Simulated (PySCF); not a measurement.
# TaSCl₃: singlet, from a square planar start

Where does singlet TaSCl₃ go from a square planar start, is the end point a minimum, and what are its modes, charges and moments?

Computed with PySCF 2.14.0. Level: PBE, basis Ta def2-SVP with ECP60, S def2-SVP, Cl def2-SVP, scalar-relativistic core potentials, no spin–orbit coupling, density fitting.

## 1. The starting structure

5 atoms, charge 0, spin multiplicity 1.

Bond lengths: Ta1–S2 2.200 Å, Ta1–Cl3 2.450 Å, Ta1–Cl4 2.450 Å, Ta1–Cl5 2.450 Å. Angles: S2–Ta1–Cl3 90.0°, S2–Ta1–Cl4 180.0°, S2–Ta1–Cl5 90.0°, Cl3–Ta1–Cl4 90.0°, Cl3–Ta1–Cl5 180.0°, Cl4–Ta1–Cl5 90.0°.

Coordinates in bohr (charge 0 multiplicity 1):
```
Ta    0.0000   -0.0912    0.0000
S     0.0000   -4.2486    0.0000
Cl    4.6298   -0.0912    0.0000
Cl    0.0000    4.5386    0.0000
Cl   -4.6298   -0.0912    0.0000
```

## 2. Relaxing the singlet from the square planar start

The steps below are one call of a driver around PySCF. For each, scf.py gives the equivalent set-up of the SCF; relaxations use the driver's own optimiser. Before each start the driver seeks the lowest SCF state from one or more starting densities and follows internal instabilities, so scf.py alone need not reach the same state.

The program finds C2v symmetry in the start, which this walk keeps. Threshold on the gradient: 0.0003 Eh/bohr, with a further test on the energy change.

scf.py

```python
from pyscf import gto, scf, dft
mol = gto.M(atom='''
Ta     0.000000    -0.048250     0.000000
S      0.000000    -2.248250     0.000000
Cl     2.450000    -0.048250     0.000000
Cl     0.000000     2.401750     0.000000
Cl    -2.450000    -0.048250    -0.000000''',
    basis={'Ta': 'def2-SVP', 'S': 'def2-SVP', 'Cl': 'def2-SVP'},
    ecp={'Ta': 'def2-SVP'},
    charge=0, spin=0)
mf = dft.RKS(mol, xc='PBE')
mf.grids.atom_grid = (50, 194)
aux = {'Ta': 'def2-universal-JKFIT', 'S': 'def2-universal-JKFIT', 'Cl': 'def2-universal-JKFIT'}
mf = mf.density_fit(auxbasis=aux)
mf.kernel()
```

The optimiser's trace:

| step | energy (Eh) | change (kJ/mol) | largest symmetric gradient (Eh/bohr) |
| --- | --- | --- | --- |
| 0 | -1834.695686 | 0.00 | 0.02310 |
| 1 | -1834.701517 | -15.31 | 0.01153 |
| 2 | -1834.704163 | -22.26 | 0.00378 |
| 3 | -1834.704363 | -22.78 | 0.00179 |
| 4 | -1834.704399 | -22.87 | 0.00031 |
| 5 | -1834.704399 | -22.88 | 0.00014 |

The walk ran for 9.8 s (4 threads, shared host).

End point (C2v, 5 steps, 22.9 kJ/mol gained): Ta–Cl 2.349 Å (×2), Ta–Cl 2.438 Å, Ta–S 2.195 Å; Cl–Ta–Cl 84.7° (×2), Cl–Ta–Cl 169.4°, Cl–Ta–S 95.3° (×2), Cl–Ta–S 180.0°.

## 3. Vibrations and properties at this point

The point is checked on the finer grid, and tightened if its gradient asks for it. The Hessian and the dipole derivatives come from central differences of analytic gradients, with steps of 0.01 bohr.

Edit scf.py of step 2 so:

```diff
@@ -3,5 +3,5 @@
-Ta     0.000000    -0.048250     0.000000
-S      0.000000    -2.248250     0.000000
-Cl     2.450000    -0.048250     0.000000
-Cl     0.000000     2.401750     0.000000
-Cl    -2.450000    -0.048250    -0.000000''',
+Ta    -0.000000    -0.095044     0.000000
+S     -0.000000    -2.290053     0.000000
+Cl     2.339469     0.121464     0.000000
+Cl     0.000000     2.342680    -0.000000
+Cl    -2.339469     0.121464    -0.000000''',
@@ -12 +12 @@
-mf.grids.atom_grid = (50, 194)
+mf.grids.atom_grid = (75, 302)
```

This SCF starts from the last density.

SCF at the final geometry:

```text
init E= -1834.7044013051
  HOMO = -0.247176837648879  LUMO = -0.234714140087884  gap/eV = 0.33913
cycle= 1 E= -1834.70440130395  delta_E= 1.15e-09  |g|= 6.27e-05  |ddm|= 0.00012
  HOMO = -0.24717633024716  LUMO = -0.234700210629818  gap/eV = 0.33949
cycle= 2 E= -1834.70440128168  delta_E= 2.23e-08  |g|= 0.000274  |ddm|= 0.000392
  HOMO = -0.247175502495376  LUMO = -0.234713719146656  gap/eV = 0.33910
cycle= 3 E= -1834.70440130383  delta_E= -2.22e-08  |g|= 6.56e-05  |ddm|= 0.000329
  HOMO = -0.247176524889667  LUMO = -0.234712155941762  gap/eV = 0.33917
cycle= 4 E= -1834.70440130526  delta_E= -1.43e-09  |g|= 4.43e-06  |ddm|= 8.46e-05
  HOMO = -0.247176431822759  LUMO = -0.234711967841097  gap/eV = 0.33918
cycle= 5 E= -1834.70440130527  delta_E= -5.91e-12  |g|= 6.95e-08  |ddm|= 6.29e-06
  HOMO = -0.247176433464606  LUMO = -0.234711967485952  gap/eV = 0.33918
Extra cycle  E= -1834.70440130527  delta_E= -4.09e-12  |g|= 7.19e-08  |ddm|= 1.48e-07
converged SCF energy = -1834.70440130527
```

The whole step took 35 s.

Geometry: C2v; Ta–Cl 2.349 Å (×2), Ta–Cl 2.438 Å, Ta–S 2.195 Å; Cl–Ta–Cl 84.7° (×2), Cl–Ta–Cl 169.4°, Cl–Ta–S 95.3° (×2), Cl–Ta–S 180.0°.

Harmonic modes (main isotopes):

```json
{"symmetry": "b1", "ω (cm⁻¹)": "167i", "IR (km/mol)": "8.9", "type": "bend"}
{"symmetry": "b1", "ω (cm⁻¹)": "79i", "IR (km/mol)": "21.4", "type": "bend"}
{"symmetry": "b2", "ω (cm⁻¹)": "129", "IR (km/mol)": "9.0", "type": "bend"}
{"symmetry": "a1", "ω (cm⁻¹)": "155", "IR (km/mol)": "2.9", "type": "bend"}
{"symmetry": "b2", "ω (cm⁻¹)": "196", "IR (km/mol)": "0.0", "type": "bend"}
{"symmetry": "a1", "ω (cm⁻¹)": "303", "IR (km/mol)": "41.2", "type": "stretch"}
{"symmetry": "a1", "ω (cm⁻¹)": "362", "IR (km/mol)": "21.0", "type": "stretch"}
{"symmetry": "b2", "ω (cm⁻¹)": "365", "IR (km/mol)": "117", "type": "stretch"}
{"symmetry": "a1", "ω (cm⁻¹)": "494", "IR (km/mol)": "62.8", "type": "stretch"}
```

2 modes are imaginary, the largest at 167i cm⁻¹: a saddle point, not a minimum.

Properties at this point:

- Dipole moment: 0.76 D
- Highest occupied level: -6.73 eV
- Lowest empty level: -6.39 eV
- Rotational constants: 0.04654, 0.04404, 0.02263 cm⁻¹
- Zero-point energy (real modes): 12.0 kJ/mol
- Principal polarisabilities: 56.8, 107.8, 120.9 bohr³
- Atomisation energy without zero-point energy: 1733 kJ/mol
- Principal traceless quadrupole moments about the centre of mass: -10.58, -3.06, 13.65 D Å

Charges (e) and bond orders:

```
 atom  Mulliken  Löwdin  polar tensor  Mayer order to Ta1
  Ta1      0.70   -0.64          2.37                   –
   S2     -0.16    0.24         -0.64                2.26
Cl3,5     -0.16    0.18         -0.52                1.25
  Cl4     -0.23    0.05         -0.69                1.09
```

Mulliken populations on Ta1 (outside its core potential): s 2.46, p 6.48, d 3.25, f 0.11.

## 4. Leaving the saddle point


The program finds Cs symmetry in the start, which this walk keeps. Threshold on the gradient: 0.0003 Eh/bohr, with a further test on the energy change.

Edit scf.py of step 3 so:

```diff
@@ -3,5 +3,5 @@
-Ta    -0.000000    -0.095044     0.000000
-S     -0.000000    -2.290053     0.000000
-Cl     2.339469     0.121464     0.000000
-Cl     0.000000     2.342680    -0.000000
-Cl    -2.339469     0.121464    -0.000000''',
+Ta     0.000000    -0.095044    -0.015864
+S      0.000000    -2.290053     0.120000
+Cl     2.339469     0.121464    -0.069371
+Cl     0.000000     2.342680     0.111115
+Cl    -2.339469     0.121464    -0.069371''',
@@ -12 +12 @@
-mf.grids.atom_grid = (75, 302)
+mf.grids.atom_grid = (50, 194)
```

The optimiser's trace:

| step | energy (Eh) | change (kJ/mol) | largest symmetric gradient (Eh/bohr) |
| --- | --- | --- | --- |
| 0 | -1834.706684 | 0.00 | 0.00699 |
| 1 | -1834.712702 | -15.80 | 0.01161 |
| 2 | -1834.725308 | -48.90 | 0.01415 |
| 3 | -1834.742445 | -93.89 | 0.02159 |
| 4 | -1834.760259 | -140.66 | 0.02621 |
| 5 | -1834.789427 | -217.24 | 0.02337 |
| 6 | -1834.811329 | -274.75 | 0.01040 |
| 7 | -1834.820000 | -297.51 | 0.02715 |
| 8 | -1834.823790 | -307.46 | 0.01116 |
| 9 | -1834.824444 | -309.18 | 0.00682 |
| 10 | -1834.825017 | -310.68 | 0.00586 |
| 11 | -1834.825923 | -313.06 | 0.00375 |
| 12 | -1834.826144 | -313.64 | 0.00132 |
| 13 | -1834.826167 | -313.70 | 0.00007 |

The walk took 27 s.

After 13 steps and 313.7 kJ/mol it ends at C3v: Ta–Cl 2.297 Å (×3), Ta–S 2.163 Å; Cl–Ta–Cl 111.4°, Cl–Ta–Cl 111.7° (×2), Cl–Ta–S 107.2° (×3).

## 5. Is it a minimum? Harmonic modes

As before: finer grid, then central differences.

Edit scf.py of step 4 so:

```diff
@@ -3,5 +3,5 @@
-Ta     0.000000    -0.095044    -0.015864
-S      0.000000    -2.290053     0.120000
-Cl     2.339469     0.121464    -0.069371
-Cl     0.000000     2.342680     0.111115
-Cl    -2.339469     0.121464    -0.069371''',
+Ta    -0.000006    -0.009910     0.006675
+S     -0.001167    -1.803978     1.214995
+Cl     1.896964    -0.052983    -1.288340
+Cl     0.003109     1.785599     1.439696
+Cl    -1.898984    -0.048636    -1.285532''',
@@ -12 +12 @@
-mf.grids.atom_grid = (50, 194)
+mf.grids.atom_grid = (75, 302)
```

SCF at the final geometry:

```text
init E= -1834.82648134913
  HOMO = -0.262502572697579  LUMO = -0.135095537271149  gap/eV = 3.46692
cycle= 1 E= -1834.82648134491  delta_E= 4.22e-09  |g|= 0.000126  |ddm|= 0.000191
  HOMO = -0.262480938961678  LUMO = -0.13506591797503  gap/eV = 3.46714
cycle= 2 E= -1834.8264813014  delta_E= 4.35e-08  |g|= 0.000412  |ddm|= 0.000542
  HOMO = -0.262491659424351  LUMO = -0.135090699202217  gap/eV = 3.46676
cycle= 3 E= -1834.82648134576  delta_E= -4.44e-08  |g|= 0.000109  |ddm|= 0.000431
  HOMO = -0.262496208128639  LUMO = -0.135088754728411  gap/eV = 3.46693
cycle= 4 E= -1834.82648134976  delta_E= -4e-09  |g|= 1.09e-06  |ddm|= 0.000126
  HOMO = -0.262496188793846  LUMO = -0.135088735372925  gap/eV = 3.46693
cycle= 5 E= -1834.82648134976  delta_E= -9.09e-13  |g|= 3e-07  |ddm|= 1.62e-06
  HOMO = -0.262496160617168  LUMO = -0.135088727560898  gap/eV = 3.46693
Extra cycle  E= -1834.82648134976  delta_E= -2.73e-12  |g|= 6.29e-07  |ddm|= 1.24e-06
converged SCF energy = -1834.82648134976
```

The whole step took 32 s.

Geometry: C3v; Ta–Cl 2.297 Å (×3), Ta–S 2.163 Å; Cl–Ta–Cl 111.4° (×3), Cl–Ta–S 107.4° (×3).

Harmonic modes (main isotopes):

| symmetry | ω (cm⁻¹) | IR (km/mol) | type |
| --- | --- | --- | --- |
| e | 98 | 1.2 | bend |
| a1 | 118 | 0.3 | bend |
| e | 145 | 0.5 | bend |
| a1 | 386 | 16.3 | stretch |
| e | 404 | 117 | stretch |
| a1 | 532 | 41.6 | stretch |

All wavenumbers are real: a minimum.

Properties at this point:

| Quantity | Value |
| --- | --- |
| Dipole moment | 1.25 D |
| Highest occupied level | -7.14 eV |
| Lowest empty level | -3.68 eV |
| Rotational constants | 0.03736, 0.03736, 0.03346 cm⁻¹ |
| Zero-point energy | 13.9 kJ/mol |
| Principal polarisabilities | 82.1, 82.1, 92.8 bohr³ |
| Atomisation energy without zero-point energy | 2054 kJ/mol |
| Principal traceless quadrupole moments about the centre of mass | -1.73, 0.86, 0.86 D Å |
| Entropy at 298.15 K and 1 bar | 376.7 J/(mol K) |
| Heat capacity Cp at 298.15 K | 97.1 J/(mol K) |
| Enthalpy at 298.15 K above 0 K | 22.04 kJ/mol |
| Rotational symmetry number | 3 |

Charges (e) and bond orders:

```csv
atom,Mulliken,Löwdin,polar tensor,Mayer order to Ta1
Ta1,0.58,-0.89,1.71,–
S2,-0.14,0.25,-0.44,2.32
"Cl3,4,5",-0.15,0.21,-0.42,1.28
```

Mulliken populations on Ta1 (outside its core potential): s 2.54, p 6.40, d 3.36, f 0.12.

## 6. Stability of the closed shell

At the lowest minimum the closed shell is tested against spin polarisation, on the (50, 194) grid. It is stable.

## 7. The points found, side by side

| spin | group | bonds | imaginary modes (cm⁻¹) | ΔE (kJ/mol) | with zero-point energy |
| --- | --- | --- | --- | --- | --- |
| singlet | C3v | Ta–Cl 2.297 Å (×3), Ta–S 2.163 Å | none | 0.0 | 0.0 |
| singlet | C2v | Ta–Cl 2.349 Å (×2), Ta–Cl 2.438 Å, Ta–S 2.195 Å | 167i, 79i | 320.5 | – |

## 8. Results

```
                                 quantity                                                                        value
                                  minimum                                                                 singlet, C3v
                                 geometry  Ta–Cl 2.297 Å (×3), Ta–S 2.163 Å; Cl–Ta–Cl 111.4° (×3), Cl–Ta–S 107.4° (×3)
                       wavenumbers (cm⁻¹)                       98 (e), 118 (a1), 145 (e), 386 (a1), 404 (e), 532 (a1)
                            dipole moment                                                                       1.25 D
     highest occupied, lowest empty level                                                              -7.14, -3.68 eV
               polar-tensor charge of Ta1                                                                      +1.71 e
                        zero-point energy                                                                  13.9 kJ/mol
                      entropy at 298.15 K                                                              376.7 J/(mol K)
atomisation energy (no zero-point energy)                                                                  2054 kJ/mol
```

In words: From C2v at the start the molecule goes to a C3v minimum, after a first stop at a second-order saddle point 320.5 kJ/mol higher, from which it was pushed off along an imaginary mode. The strongest infrared band lies at 404 cm⁻¹ (e, stretch). Only this shape and spin were tried, so other structures or states may lie lower. Spin–orbit coupling, left out here, can matter for elements this heavy.

The search up to here ran for 1.9 min (4 threads, shared host).
